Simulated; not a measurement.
**InI: energies up the ladder**

The task, for InI: energies up the ladder.

Method: the levels named in each step.

### 1 The structure to begin with

Bond lengths: In1–I2 2.789 Å.

Structure file:

```xyz
2

In    0.0000    0.0000    0.0000
I     0.0000    0.0000    2.7892
```

### 2 A rough first relaxation, PBE-D4/def2-SVP

The input, input.yaml:

```yaml
crystal:
  periodic: [false, false, false]
  atoms:
    - { symbol: In, position_ang: [0.0, 0.0, 0.0] }
    - { symbol: I, position_ang: [0.0, 0.0, 2.78916] }
basis:
  gaussian: { orbitals: def2-SVP }
hamiltonian:
  xc: pbe
  dispersion: d4
relax:
  f_tol: 0.03
  max_steps: 200
```

Started as:

```
> dft run input.yaml --threads 2 --pin off --max-ram 5120MiB --backend cpu --events-out ev --progress --plain --runs-dir out
```

Standard output, shortened:

```text
Warning: RAYON_NUM_THREADS=2 ignored (pool sized by the plan → 2); use --threads N
[...]
Functional definition: PBE
[...]
632 factors; their error is unknown
[...]
mean field -13276.57461548 eV, -487.9051179333 hartree, gradient 1.9e-5 eV, S^2 0.000000; 0 other end points of the search recorded, 0 dependent functions left out
[...]
reference -13276.57464358 eV, -487.9051189660 hartree; 23, 23 occupied and 29, 29 virtual orbitals, 632 factors
relax step   1: F+E_penalty+E_count = -13276.63346757 eV  Δ(F+E_penalty+E_count) = +0.000e0 eV  max|allowed force component| = 1.484e-1 eV/Å  Δτ_max = 0.0000 Å  (23 SCF iters, accepted)
[...]
relax step   2: F+E_penalty+E_count = -13276.63508000 eV  Δ(F+E_penalty+E_count) = -1.612e-3 eV  max|allowed force component| = 1.919e-3 eV/Å  Δτ_max = 0.0109 Å  (26 SCF iters, accepted)
632 factors; their error is unknown
[...]
mean field -13276.57630363 eV, -487.9051799716 hartree, gradient 1.6e-5 eV, S^2 0.000000; 1 other end points of the search recorded, 0 dependent functions left out
[...]
reference -13276.57633180 eV, -487.9051810069 hartree; 23, 23 occupied and 29, 29 virtual orbitals, 632 factors
Total energy: -13276.63510817 eV, -487.9073409988 hartree
Atom 0 at    -0.000000     0.000000    -0.010857 Å, force    -0.000000    -0.000000    -0.001919 eV/Å
Atom 1 at     0.000000    -0.000000     2.800017 Å, force     0.000000     0.000000     0.001919 eV/Å
Dipole moment:    -0.000000     0.000000    -0.706951 e Å
```

Wall time 3.6 s (2 threads of Intel Xeon Platinum 8259CL at 2.50GHz (Skylake/Cascade Lake), shared host); peak memory 0.12 GiB.

Relaxation path:

| step | energy from step 1 (eV) | largest force component (eV/Å) |
| --- | --- | --- |
| 1 | 0.0000 | 0.1484 |
| 2 | -0.0016 | 0.0019 |

Step 1 is the start.

Before: Bond lengths: In1–I2 2.789 Å.

After: Bond lengths: In1–I2 2.811 Å.

### 3 Relaxation, PBE0-D4/def2-TZVPP

The input, input.yaml:

```yaml
crystal:
  periodic: [false, false, false]
  atoms:
    - { symbol: In, position_ang: [0.0, 0.0, -0.0108574] }
    - { symbol: I, position_ang: [0.0, 0.0, 2.8000174] }
basis:
  gaussian: { orbitals: def2-TZVPP }
hamiltonian:
  xc: pbe0
  dispersion: d4
relax:
  f_tol: 0.002
  max_steps: 150
```

Started as:

```
> dft run input.yaml --threads 2 --pin off --max-ram 5120MiB --backend cpu --events-out ev --progress --plain --runs-dir out
```

Standard output, shortened:

```text
Warning: RAYON_NUM_THREADS=2 ignored (pool sized by the plan → 2); use --threads N
[...]
Functional definition: PBE0
[...]
899 factors; their error is unknown
[...]
mean field -13277.56934635 eV, -487.9416736186 hartree, gradient 9.4e-6 eV, S^2 0.000000; 0 other end points of the search recorded, 0 dependent functions left out
[...]
reference -13277.56937041 eV, -487.9416745029 hartree; 23, 23 occupied and 77, 77 virtual orbitals, 899 factors
relax step   1: F+E_penalty+E_count = -13277.61935564 eV  Δ(F+E_penalty+E_count) = +0.000e0 eV  max|allowed force component| = 2.467e-1 eV/Å  Δτ_max = 0.0000 Å  (27 SCF iters, accepted)
[...]
relax step   2: F+E_penalty+E_count = -13277.62429095 eV  Δ(F+E_penalty+E_count) = -4.935e-3 eV  max|allowed force component| = 2.201e-2 eV/Å  Δτ_max = 0.0180 Å  (33 SCF iters, accepted)
[...]
relax step   3: F+E_penalty+E_count = -13277.62432714 eV  Δ(F+E_penalty+E_count) = -3.619e-5 eV  max|allowed force component| = 1.583e-3 eV/Å  Δτ_max = 0.0018 Å  (33 SCF iters, accepted)
899 factors; their error is unknown
mean field -13277.57423290 eV, -487.9418531959 hartree, gradient 1.2e-5 eV, S^2 0.000000; 1 other end points of the search recorded, 0 dependent functions left out
[...]
reference -13277.57425676 eV, -487.9418540728 hartree; 23, 23 occupied and 77, 77 virtual orbitals, 899 factors
Total energy: -13277.62435100 eV, -487.9436950021 hartree
Atom 0 at     0.000000     0.000000     0.008955 Å, force    -0.000000     0.000000    -0.001583 eV/Å
Atom 1 at    -0.000000    -0.000000     2.780205 Å, force     0.000000    -0.000000     0.001583 eV/Å
Dipole moment:    -0.000000    -0.000000    -0.738007 e Å
```

Wall time 12 s (2 threads of Intel Xeon Platinum 8259CL at 2.50GHz (Skylake/Cascade Lake), shared host); peak memory 0.2 GiB.

The steps of the relaxation:

| step | E - E(step 1) (eV) | largest force component (eV/Å) |
| --- | --- | --- |
| 1 | 0.0000 | 0.2467 |
| 2 | -0.0049 | 0.0220 |
| 3 | -0.0050 | 0.0016 |

Step 1 is the start.

Before: Bond lengths: In1–I2 2.811 Å.

After: Bond lengths: In1–I2 2.771 Å.

### 4 Frequencies, PBE0-D4/def2-TZVPP

The input, input.yaml:

```yaml
crystal:
  periodic: [false, false, false]
  atoms:
    - { symbol: In, position_ang: [0.0, 0.0, 0.00895516] }
    - { symbol: I, position_ang: [0.0, 0.0, 2.78020484] }
basis:
  gaussian: { orbitals: def2-TZVPP }
hamiltonian:
  xc: pbe0
  dispersion: d4
phonons: {}
```

Started as:

```
> dft run input.yaml --threads 2 --pin off --max-ram 5120MiB --backend cpu --events-out ev --progress --plain --runs-dir out
```

Standard output, shortened:

```text
Warning: RAYON_NUM_THREADS=2 ignored (pool sized by the plan → 2); use --threads N
[...]
Functional definition: PBE0
[...]
899 factors; their error is unknown
[...]
mean field -13277.57423290 eV, -487.9418531959 hartree, gradient 9.0e-6 eV, S^2 0.000000; 0 other end points of the search recorded, 0 dependent functions left out
[...]
reference -13277.57425676 eV, -487.9418540728 hartree; 23, 23 occupied and 77, 77 virtual orbitals, 899 factors
[...]
899 factors; their error is unknown
mean field -13277.57423290 eV, -487.9418531961 hartree, gradient 2.4e-6 eV, S^2 0.000000; 0 other end points of the search recorded, 0 dependent functions left out
[...]
reference -13277.57425676 eV, -487.9418540729 hartree; 23, 23 occupied and 77, 77 virtual orbitals, 899 factors
[...]
899 factors; their error is unknown
[...]
reference -13277.57425676 eV, -487.9418540729 hartree; 23, 23 occupied and 77, 77 virtual orbitals, 899 factors
[...]
899 factors; their error is unknown
mean field -13277.57422113 eV, -487.9418527633 hartree, gradient 2.4e-6 eV, S^2 0.000000; 0 other end points of the search recorded, 0 dependent functions left out
[...]
reference -13277.57424500 eV, -487.9418536406 hartree; 23, 23 occupied and 77, 77 virtual orbitals, 899 factors
[...]
899 factors; their error is unknown
mean field -13277.57420272 eV, -487.9418520868 hartree, gradient 2.4e-6 eV, S^2 0.000000; 0 other end points of the search recorded, 0 dependent functions left out
[...]
reference -13277.57422657 eV, -487.9418529632 hartree; 23, 23 occupied and 77, 77 virtual orbitals, 899 factors
Total energy: -13277.62435100 eV, -487.9436950021 hartree
Atom 0 at     0.000000     0.000000     0.008955 Å, force    -0.000000     0.000000    -0.001583 eV/Å
Atom 1 at     0.000000     0.000000     2.780205 Å, force     0.000000    -0.000000     0.001583 eV/Å
Dipole moment:    -0.000000     0.000000    -0.738007 e Å
Vibrations: 174.05 cm⁻¹, zero-point energy 0.010790 eV
```

Wall time 32 s (2 threads of Intel Xeon Platinum 8259CL at 2.50GHz (Skylake/Cascade Lake), shared host); peak memory 0.2 GiB.

Harmonic frequencies (cm⁻¹; negative: imaginary): 174.

### 5 Single point, PBE-D4/def2-TZVPP

Edit input.yaml of step 4 so:

```diff
@@ -8,4 +8,3 @@
 hamiltonian:
-  xc: pbe0
+  xc: pbe
   dispersion: d4
-phonons: {}
```

Started as:

```
> dft run input.yaml --threads 2 --pin off --max-ram 5120MiB --backend cpu --events-out ev --progress --plain --runs-dir out
```

Standard output:

```text
Warning: RAYON_NUM_THREADS=2 ignored (pool sized by the plan → 2); use --threads N
Engine: dft, x86_64-unknown-linux-gnu
Functional definition: PBE
  parameter kappa = 0.804
  parameter beta = 0.06672455060314922
  exchange = pbe_x(kappa = kappa, mu = beta*pi^2/3)
  correlation = pbe_c(beta = beta)
755 factors; their error is unknown
mean field evaluation 1: about -13276.2734 eV, gradient 1.4e1 eV
mean field evaluation 2: about -13270.7102 eV, gradient 4.1e1 eV
mean field evaluation 4: about -13276.9892 eV, gradient 2.9e0 eV
mean field evaluation 8: about -13277.0065 eV, gradient 3.5e-2 eV
mean field -13276.99940440 eV, -487.9207286383 hartree, gradient 8.2e-5 eV, S^2 0.000000; 0 other end points of the search recorded, 0 dependent functions left out
reference -13276.99943751 eV, -487.9207298552 hartree; 23, 23 occupied and 77, 77 virtual orbitals, 755 factors
Total energy: -13277.05834997 eV, -487.9228948479 hartree
```

Wall time 1.7 s (2 threads of Intel Xeon Platinum 8259CL at 2.50GHz (Skylake/Cascade Lake), shared host); peak memory 0.13 GiB.

### 6 Single point, r2SCAN-D4/def2-TZVPP

Edit input.yaml of step 5 so:

```diff
@@ -8,3 +8,3 @@
 hamiltonian:
-  xc: pbe
+  xc: r2scan
   dispersion: d4
```

Started as:

```
> dft run input.yaml --threads 2 --pin off --max-ram 5120MiB --backend cpu --events-out ev --progress --plain --runs-dir out
```

Standard output:

```text
Warning: RAYON_NUM_THREADS=2 ignored (pool sized by the plan → 2); use --threads N
Engine: dft, x86_64-unknown-linux-gnu
Functional definition: r2SCAN
  parameter k0 = 0.174
  parameter k1 = 0.065
  parameter a1 = 4.9479
  exchange = r2scan_x(k0 = k0, k1 = k1, a1 = a1)
  correlation = r2scan_c
755 factors; their error is unknown
mean field evaluation 1: about -13281.6023 eV, gradient 1.3e1 eV
mean field evaluation 2: about -13278.8377 eV, gradient 3.1e1 eV
mean field evaluation 4: about -13282.2412 eV, gradient 1.8e0 eV
mean field evaluation 8: about -13282.2409 eV, gradient 2.5e-2 eV
mean field -13282.24089322 eV, -488.1133497996 hartree, gradient 2.4e-5 eV, S^2 0.000000; 0 other end points of the search recorded, 0 dependent functions left out
reference -13282.24090277 eV, -488.1133501507 hartree; 23, 23 occupied and 77, 77 virtual orbitals, 755 factors
Total energy: -13282.25040713 eV, -488.1136994294 hartree
```

Wall time 2.7 s (2 threads of Intel Xeon Platinum 8259CL at 2.50GHz (Skylake/Cascade Lake), shared host); peak memory 0.15 GiB.

### 7 Single point, B3LYP-D4/def2-TZVPP

Edit input.yaml of step 6 so:

```diff
@@ -8,3 +8,3 @@
 hamiltonian:
-  xc: r2scan
+  xc: { name: B3LYP }
   dispersion: d4
```

Started as:

```
> dft run input.yaml --threads 2 --pin off --max-ram 5120MiB --backend cpu --events-out ev --progress --plain --runs-dir out
```

Standard output:

```text
Warning: RAYON_NUM_THREADS=2 ignored (pool sized by the plan → 2); use --threads N
Engine: dft, x86_64-unknown-linux-gnu
Functional definition: B3LYP
  parameter a0 = 0.2
  parameter ax = 0.72
  parameter ac = 0.81
  exchange = (1 - a0 - ax)*slater_x + ax*b88_x + a0*exact_x
  correlation = (1 - ac)*vwn_rpa_c + ac*lyp_c
876 factors; their error is unknown
mean field evaluation 1: about -13280.7808 eV, gradient 1.3e1 eV
mean field evaluation 2: about -13279.1341 eV, gradient 2.6e1 eV
mean field evaluation 4: about -13281.4904 eV, gradient 1.4e0 eV
mean field evaluation 8: about -13281.7613 eV, gradient 1.6e-1 eV
mean field evaluation 16: about -13281.7614 eV, gradient 9.4e-6 eV
mean field -13281.76139137 eV, -488.0957284318 hartree, gradient 9.4e-6 eV, S^2 0.000000; 0 other end points of the search recorded, 0 dependent functions left out
reference -13281.76158013 eV, -488.0957353683 hartree; 23, 23 occupied and 77, 77 virtual orbitals, 876 factors
Total energy: -13281.86081303 eV, -488.0993821103 hartree
```

It took 2.3 s on 2 threads of Intel Xeon Platinum 8259CL at 2.50GHz (Skylake/Cascade Lake), shared host; peak memory 0.19 GiB.

[end of part 1 of 2]
